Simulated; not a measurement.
# BNH3F3 (SMILES [NH3+][B-](F)(F)F) at B2PLYP/cc-pVDZ

What is the electronic atomisation energy of BNH3F3 at B2PLYP/cc-pVDZ? 

The calculation is run with an electronic-structure code.

83 further runs of the same task are left out: 83 set aside as unsound or not needed.

### Step 1. The molecule

BNH3F3 has 8 atoms, charge 0, and is taken as a singlet. SMILES: `[NH3+][B-](F)(F)F`. Geometry: relaxed at PBE0-D4/def2-TZVP.

Bond lengths: N1–B2 1.674 Å, B2–F3 1.368 Å, B2–F4 1.368 Å, B2–F5 1.368 Å, N1–H6 1.015 Å, N1–H7 1.015 Å, N1–H8 1.015 Å. Some angles: N1–B2–F3 104.1°, N1–B2–F4 104.1°, N1–B2–F5 104.1°, F3–B2–F4 114.2°, F3–B2–F5 114.2°, F4–B2–F5 114.2°, B2–N1–H6 110.1°, B2–N1–H7 110.1°, B2–N1–H8 110.1°, H6–N1–H7 108.9°.

### Step 2. The energy at B2PLYP/cc-pVDZ

File run.yaml:

```yaml
crystal:
  periodic: [false, false, false]
  atoms:
    - {symbol: N, position_ang: [-0.501800, -0.052400, 0.645700]}
    - {symbol: B, position_ang: [0.531500, 0.038700, -0.668100]}
    - {symbol: F, position_ang: [1.521100, -0.860400, -0.378100]}
    - {symbol: F, position_ang: [-0.251400, -0.312100, -1.733900]}
    - {symbol: F, position_ang: [0.943600, 1.343300, -0.679400]}
    - {symbol: H, position_ang: [-1.280300, 0.587300, 0.522000]}
    - {symbol: H, position_ang: [-0.006300, 0.194600, 1.496700]}
    - {symbol: H, position_ang: [-0.864300, -0.996100, 0.739300]}
basis:
  gaussian: {orbitals: cc-pVDZ}
hamiltonian: {xc: {name: B2PLYP}}
correlation: {frozen_orbitals: {B: 1, F: 1, H: 0, "N": 1}}
accuracy: high
output: {orbitals: {seedname: orbitals}}
```

Run with:

```sh
$ dft run run.yaml --threads 1 --pin off --max-ram 3480MiB --events-out events.jsonl --progress --plain --runs-dir runs
```

Output:

```text
Warning: RAYON_NUM_THREADS=1 ignored (pool sized by the plan → 1); use --threads N
Functional definition: B2PLYP
  name "B2PLYP"
  parameter a = 0.53
  parameter c = 0.27
  exchange = (1 - a)*b88_x + a*exact_x
  correlation = (1 - c)*lyp_c + c*(mp2_os + mp2_ss)
1941 factors; integrals over basis functions are off by at most 3.2e-9 eV
mean field evaluation 1: about -10352.2922 eV, gradient 4.9e1 eV
mean field evaluation 2: about -10352.5981 eV, gradient 4.9e1 eV
mean field evaluation 4: about -10356.5759 eV, gradient 1.9e0 eV
mean field evaluation 8: about -10356.6068 eV, gradient 1.6e-1 eV
mean field evaluation 16: about -10356.6069 eV, gradient 4.0e-5 eV
mean field -10356.60688762 eV, -380.5982831598 hartree, gradient 1.5e-8 eV, S^2 0.000000; 0 other end points of the search recorded, 0 dependent functions left out
5 core orbitals not correlated: weight in the atoms' cores, before any rotation towards them, 1.000 or more for the frozen orbitals, at most 0.000 for the correlated occupied ones
reference -10356.60690938 eV, -380.5982839594 hartree; 16, 16 occupied and 64, 64 virtual orbitals, 1941 factors
second order -26.79956570 eV of doubles, -0.00000000 eV of singles
Total energy: -10363.84279212 eV, -380.8641977454 hartree
```

Run time: 11 s. Hardware: 1 thread of Arm Neoverse V1, shared host; peak memory 0.27 GiB.

### Step 3. The B atom, same level

File job.yaml:

```yaml
crystal:
  periodic: [false, false, false]
  atoms:
    - {symbol: B, position_ang: [0.000000, 0.000000, 0.000000]}
basis:
  gaussian:
    orbitals: cc-pVDZ
total_charge: 0
hamiltonian:
  xc: {name: B2PLYP}
accuracy: high
magnetization:
  spin_polarized: true
  initial_magnetization: 1
correlation:
  frozen_orbitals: {B: 1}
```

Run with:

```sh
$ dft run job.yaml --threads 1 --pin off --max-ram 3480MiB --events-out events.jsonl --progress --plain --runs-dir runs
```

Output:

```text
Warning: RAYON_NUM_THREADS=1 ignored (pool sized by the plan → 1); use --threads N
Functional definition: B2PLYP
  name "B2PLYP"
  parameter a = 0.53
  parameter c = 0.27
  exchange = (1 - a)*b88_x + a*exact_x
  correlation = (1 - c)*lyp_c + c*(mp2_os + mp2_ss)
96 factors; integrals over basis functions are off by at most 1.0e-9 eV
mean field evaluation 1: about -669.7531 eV, gradient 2.9e0 eV
mean field evaluation 2: about -669.7575 eV, gradient 2.9e0 eV
mean field evaluation 4: about -669.8782 eV, gradient 6.4e-2 eV
mean field evaluation 8: about -669.8772 eV, gradient 1.5e-3 eV
mean field evaluation 16: about -669.8772 eV, gradient 4.0e-8 eV
mean field -669.87715293 eV, -24.6175313110 hartree, gradient 4.0e-8 eV, S^2 0.754233; 0 other end points of the search recorded, 0 dependent functions left out
1 core orbitals not correlated: weight in the atoms' cores, before any rotation towards them, 1.000 or more for the frozen orbitals, at most 0.000 for the correlated occupied ones
reference -669.87716784 eV, -24.6175318592 hartree; 2, 1 occupied and 11, 12 virtual orbitals, 96 factors
second order -1.32117803 eV of doubles, -0.00000000 eV of singles
Total energy: -670.23388591 eV, -24.6306410064 hartree
```

Wall time 0.38 s (1 thread of Arm Neoverse V1, shared host).

### Step 4. The F atom

File run.yaml:

```yaml
crystal:
  periodic: [false, false, false]
  atoms:
    - {symbol: F, position_ang: [0.000000, 0.000000, 0.000000]}
basis:
  gaussian: {orbitals: cc-pVDZ}
magnetization: {spin_polarized: true, initial_magnetization: 1}
hamiltonian: {xc: {name: B2PLYP}}
correlation: {frozen_orbitals: {F: 1}}
accuracy: high
```

Run the same way, it converges to -99.66092 Eh (log not shown).

### Step 5. The H atom, same level

File job.yaml:

```yaml
crystal:
  periodic: [false, false, false]
  atoms:
    - symbol: H
      position_ang: [0.000000, 0.000000, 0.000000]
basis:
  gaussian: {orbitals: cc-pVDZ}
magnetization: {spin_polarized: true, initial_magnetization: 1}
hamiltonian: {xc: {name: B2PLYP}}
correlation: {frozen_orbitals: {H: 0}}
accuracy: high
```

Run the same way, it converges to -0.49793 Eh (log not shown).

### Step 6. The N atom at the same level

File molecule.yaml:

```yaml
crystal:
  periodic: [false, false, false]
  atoms:
    - {symbol: N, position_ang: [0.000000, 0.000000, 0.000000]}
basis:
  gaussian: {orbitals: cc-pVDZ}
total_charge: 0
magnetization: {spin_polarized: true, initial_magnetization: 3}
hamiltonian: {xc: {name: B2PLYP}}
correlation: {frozen_orbitals: {"N": 1}}
accuracy: high
```

Run the same way, it converges to -54.54873 Eh (log not shown).

### Step 7. Summary of results

Level: B2PLYP/cc-pVDZ, 5 core orbitals frozen.

| quantity | value |
| --- | --- |
| molecule: total energy | -380.86420 Eh |
| molecule: HOMO energy (SCF part's orbitals) | -11.91 eV |
| molecule: LUMO energy (SCF part's orbitals) | 1.48 eV |
| molecule: HOMO–LUMO gap (SCF part's orbitals) | 13.39 eV |
| B atom: total energy | -24.63064 Eh |
| B atom: ⟨S²⟩ | 0.754 |
| F atom: total energy | -99.66092 Eh |
| F atom: ⟨S²⟩ | 0.751 |
| H atom: total energy | -0.49793 Eh |
| H atom: ⟨S²⟩ | 0.750 |
| N atom: total energy | -54.54873 Eh |
| N atom: ⟨S²⟩ | 3.753 |
| electronic atomisation energy | 32.879 eV |

What this shows: Taking the molecule apart into free atoms costs 32.88 eV (758 kcal/mol), before zero-point energy and without spin-orbit coupling.
